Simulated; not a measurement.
# triplet C2H2FI at 6 levels

Wanted: a comparison of 6 runs (U-r2SCAN/def2-SVP, U-wB97M-V/def2-SVP, UB3LYP/def2-SVP, UCAM-B3LYP/def2-SVP, UPBE0/def2-SVP, USVWN5/def2-SVP) of triplet C2H2FI. 

The calculation is run with an electronic-structure code.

76 further runs of the same task are left out: 1 that didn't finish, 75 set aside as unsound or not needed. Runs told in other sessions of the task aren't counted.

### 1 The system as given

C2H2FI: 6 atoms, total charge 0, spin state triplet. As SMILES of the parent species, `F/C=C\I`. Geometry: relaxed at PBE0-D4/def2-TZVP. That shape belongs to the parent species and isn't relaxed for this state.

Bond lengths: F1–C2 1.327 Å, C2–C3 1.319 Å, C3–I4 2.062 Å, C2–H5 1.085 Å, C3–H6 1.080 Å. Angles: F1–C2–C3 123.6°, C2–C3–I4 123.8°, F1–C2–H5 113.0°, C3–C2–H5 123.4°, C2–C3–H6 120.1°, I4–C3–H6 116.1°.

### 2 A single-point energy at U-r2SCAN/def2-SVP (core potential) (run 1)

Contents of job.yaml:

```yaml
crystal:
  periodic: [false, false, false]
  atoms:
    - {symbol: F, position_ang: [0.570800, -0.814500, -1.406100]}
    - {symbol: C, position_ang: [0.653000, -0.030300, -0.338500]}
    - {symbol: C, position_ang: [-0.359500, 0.204900, 0.473800]}
    - {symbol: I, position_ang: [-2.240600, -0.602600, 0.226400]}
    - {symbol: H, position_ang: [1.640500, 0.397900, -0.202700]}
    - {symbol: H, position_ang: [-0.229200, 0.853400, 1.327300]}
basis:
  gaussian: {orbitals: def2-SVP}
magnetization: {spin_polarized: true, initial_magnetization: 2}
hamiltonian: {xc: r2scan}
accuracy: high
output: {orbitals: {seedname: orbitals}}
```

Command:

```bash
dft run job.yaml --threads 1 --pin off --max-ram 2610MiB --events-out events.jsonl --progress --plain --runs-dir runs
```

The program printed:

```text
Warning: RAYON_NUM_THREADS=1 ignored (pool sized by the plan → 1); use --threads N
Functional definition: r2SCAN
  name "r2SCAN"
  parameter k0 = 0.174
  parameter k1 = 0.065
  parameter a1 = 4.9479
  exchange = r2scan_x(k0 = k0, k1 = k1, a1 = a1)
  correlation = r2scan_c
1846 factors; integrals over basis functions are off by at most 3.6e-9 eV
mean field evaluation 1: about -12903.3895 eV, gradient 4.4e1 eV
mean field evaluation 2: about -12871.0527 eV, gradient 8.4e1 eV
mean field evaluation 4: about -12913.8375 eV, gradient 1.7e1 eV
mean field evaluation 8: about -12915.9236 eV, gradient 3.8e0 eV
mean field evaluation 16: about -12916.0542 eV, gradient 2.6e-3 eV
mean field evaluation 32: about -12916.0542 eV, gradient 1.1e-7 eV
mean field -12916.05418681 eV, -474.6562365495 hartree, gradient 5.6e-8 eV, S^2 2.011155; 4 other end points of the search recorded, 0 dependent functions left out
reference -12916.05418830 eV, -474.6562366042 hartree; 25, 23 occupied and 53, 55 virtual orbitals, 1846 factors
Total energy: -12916.05418830 eV, -474.6562366042 hartree
```

Run time: 42 s. Hardware: 1 thread of Arm Neoverse V2, shared host; peak memory 0.4 GiB.

### 3 A single-point energy at U-wB97M-V/def2-SVP (core potential) (run 2)

Contents of molecule.yaml:

```yaml
crystal:
  periodic: [false, false, false]
  atoms:
    - {symbol: F, position_ang: [0.570800, -0.814500, -1.406100]}
    - {symbol: C, position_ang: [0.653000, -0.030300, -0.338500]}
    - {symbol: C, position_ang: [-0.359500, 0.204900, 0.473800]}
    - {symbol: I, position_ang: [-2.240600, -0.602600, 0.226400]}
    - {symbol: H, position_ang: [1.640500, 0.397900, -0.202700]}
    - {symbol: H, position_ang: [-0.229200, 0.853400, 1.327300]}
basis:
  gaussian:
    orbitals: def2-SVP
hamiltonian:
  xc: {name: wB97M-V}
accuracy: high
magnetization:
  spin_polarized: true
  initial_magnetization: 2
output: {orbitals: {seedname: orbitals}}
```

Command:

```bash
dft run molecule.yaml --threads 1 --pin off --max-ram 2610MiB --events-out events.jsonl --progress --plain --runs-dir runs
```

The program printed, shortened:

```text
Warning: RAYON_NUM_THREADS=1 ignored (pool sized by the plan → 1); use --threads N
Functional definition: wB97M-V
  name "wB97M-V"
[...]
  gx(w, u) = 1 - cx + cx01*u + cx10*w
  gss(w, u) = css00 + css04*u^4 + css10*w + css20*w^2 + css43*w^4*u^3
  gos(w, u) = cos00 + cos10*w + (cos20 + cos21*u)*w^2 + (cos60 + cos61*u)*w^6
[...]
      + integral(e_c_pw_mod_opposite_spin*gos(b97_w_opposite, b97_u_opposite)) + vv10(b, c)
1846 factors; integrals over basis functions are off by at most 3.6e-9 eV
312 factors; integrals over basis functions are off by at most 1.9e-9 eV
[...]
mean field -12912.74698549 eV, -474.5346991425 hartree, gradient 5.9e-8 eV, S^2 2.010121; 4 other end points of the search recorded, 0 dependent functions left out
reference -12912.74698862 eV, -474.5346992577 hartree; 25, 23 occupied and 53, 55 virtual orbitals, 1846 factors
Total energy: -12912.74698862 eV, -474.5346992577 hartree
```

It took 3 min on 1 thread of Arm Neoverse V2, shared host; peak memory 0.93 GiB.

### 4 The energy at UB3LYP/def2-SVP (core potential) (run 3)

molecule.yaml: that of step 3 with these lines changed.

```diff
@@ -10,10 +10,6 @@
 basis:
-  gaussian:
-    orbitals: def2-SVP
-hamiltonian:
-  xc: {name: wB97M-V}
+  gaussian: {orbitals: def2-SVP}
+magnetization: {spin_polarized: true, initial_magnetization: 2}
+hamiltonian: {xc: {name: B3LYP}}
 accuracy: high
-magnetization:
-  spin_polarized: true
-  initial_magnetization: 2
 output: {orbitals: {seedname: orbitals}}
```

Command:

```bash
dft run molecule.yaml --threads 1 --pin off --max-ram 2610MiB --events-out events.jsonl --progress --plain --runs-dir runs
```

The program printed:

```text
Warning: RAYON_NUM_THREADS=1 ignored (pool sized by the plan → 1); use --threads N
Functional definition: B3LYP
  name "B3LYP"
  parameter a0 = 0.2
  parameter ax = 0.72
  parameter ac = 0.81
  exchange = (1 - a0 - ax)*slater_x + ax*b88_x + a0*exact_x
  correlation = (1 - ac)*vwn_rpa_c + ac*lyp_c
1846 factors; integrals over basis functions are off by at most 3.6e-9 eV
mean field evaluation 1: about -12906.7925 eV, gradient 4.1e1 eV
mean field evaluation 2: about -12883.2587 eV, gradient 7.3e1 eV
mean field evaluation 4: about -12917.4258 eV, gradient 6.4e0 eV
mean field evaluation 8: about -12917.7447 eV, gradient 1.2e0 eV
mean field evaluation 16: about -12917.7544 eV, gradient 6.7e-4 eV
mean field evaluation 32: about -12917.7544 eV, gradient 1.2e-6 eV
mean field -12917.75435497 eV, -474.7187165769 hartree, gradient 9.4e-8 eV, S^2 2.007389; 3 other end points of the search recorded, 0 dependent functions left out
reference -12917.75438757 eV, -474.7187177747 hartree; 25, 23 occupied and 53, 55 virtual orbitals, 1846 factors
Total energy: -12917.75438757 eV, -474.7187177747 hartree
```

It took 26 s on 1 thread of Arm Neoverse V2, shared host; peak memory 0.37 GiB.

Runs 4 to 5 aren't shown in full; the table further down has their settings and results.

### 5 A single-point energy at USVWN5/def2-SVP (core potential) (run 6)

Contents of in.yaml:

```yaml
crystal:
  periodic: [false, false, false]
  atoms:
    - symbol: F
      position_ang: [0.570800, -0.814500, -1.406100]
    - symbol: C
      position_ang: [0.653000, -0.030300, -0.338500]
    - symbol: C
      position_ang: [-0.359500, 0.204900, 0.473800]
    - symbol: I
      position_ang: [-2.240600, -0.602600, 0.226400]
    - symbol: H
      position_ang: [1.640500, 0.397900, -0.202700]
    - symbol: H
      position_ang: [-0.229200, 0.853400, 1.327300]
basis:
  gaussian:
    orbitals: def2-SVP
magnetization:
  spin_polarized: true
  initial_magnetization: 2
hamiltonian:
  xc: {name: SVWN5}
accuracy: high
output: {orbitals: {seedname: orbitals}}
```

Command:

```bash
dft run in.yaml --threads 1 --pin off --max-ram 2610MiB --events-out events.jsonl --progress --plain --runs-dir runs
```

The program printed:

```text
Warning: RAYON_NUM_THREADS=1 ignored (pool sized by the plan → 1); use --threads N
Functional definition: SVWN5
  name "SVWN5"
  exchange = slater_x
  correlation = vwn5_c
1846 factors; integrals over basis functions are off by at most 3.6e-9 eV
mean field evaluation 1: about -12851.7197 eV, gradient 5.0e1 eV
mean field evaluation 2: about -12795.6777 eV, gradient 1.1e2 eV
mean field evaluation 4: about -12864.4022 eV, gradient 2.0e1 eV
mean field evaluation 8: about -12867.3530 eV, gradient 4.6e0 eV
mean field evaluation 16: about -12867.5077 eV, gradient 2.3e-2 eV
mean field evaluation 32: about -12867.5077 eV, gradient 1.4e-6 eV
mean field evaluation 64: about -12867.3102 eV, gradient 3.0e0 eV
mean field -12867.50772161 eV, -472.8721868594 hartree, gradient 5.5e-8 eV, S^2 2.001033; 7 other end points of the search recorded, 0 dependent functions left out
reference -12867.50772407 eV, -472.8721869494 hartree; 25, 23 occupied and 53, 55 virtual orbitals, 1846 factors
Total energy: -12867.50772407 eV, -472.8721869494 hartree
```

Wall time 8.1 s (1 thread of Arm Neoverse V2, shared host); peak memory 0.23 GiB.

### 6 Overview of the runs

```csv
run,level,energy (Eh),HOMO energy (eV),⟨S²⟩,wall time
1,U-r2SCAN/def2-SVP (core potential),-474.656237,-2.16,2.011,42 s
2,U-wB97M-V/def2-SVP (core potential),-474.534699,-4.54,2.010,3 min
3,UB3LYP/def2-SVP (core potential),-474.718718,-2.71,2.007,26 s
4,UCAM-B3LYP/def2-SVP (core potential),-474.557342,-4.43,2.009,17 s
5,UPBE0/def2-SVP (core potential),-474.452073,-3.12,2.009,14 s
6,USVWN5/def2-SVP (core potential),-472.872187,-1.67,2.001,8.1 s
```

### 7 Outcome

| quantity | value |
| --- | --- |
| run 6: total energy | -472.87219 Eh |
| run 6: HOMO energy (highest over α and β) | -1.67 eV |
| run 6: ⟨S²⟩ | 2.001 |

What this shows: Totals of different functionals can't be ranked against each other. All runs together took 4.8 min, the longest 3 min.
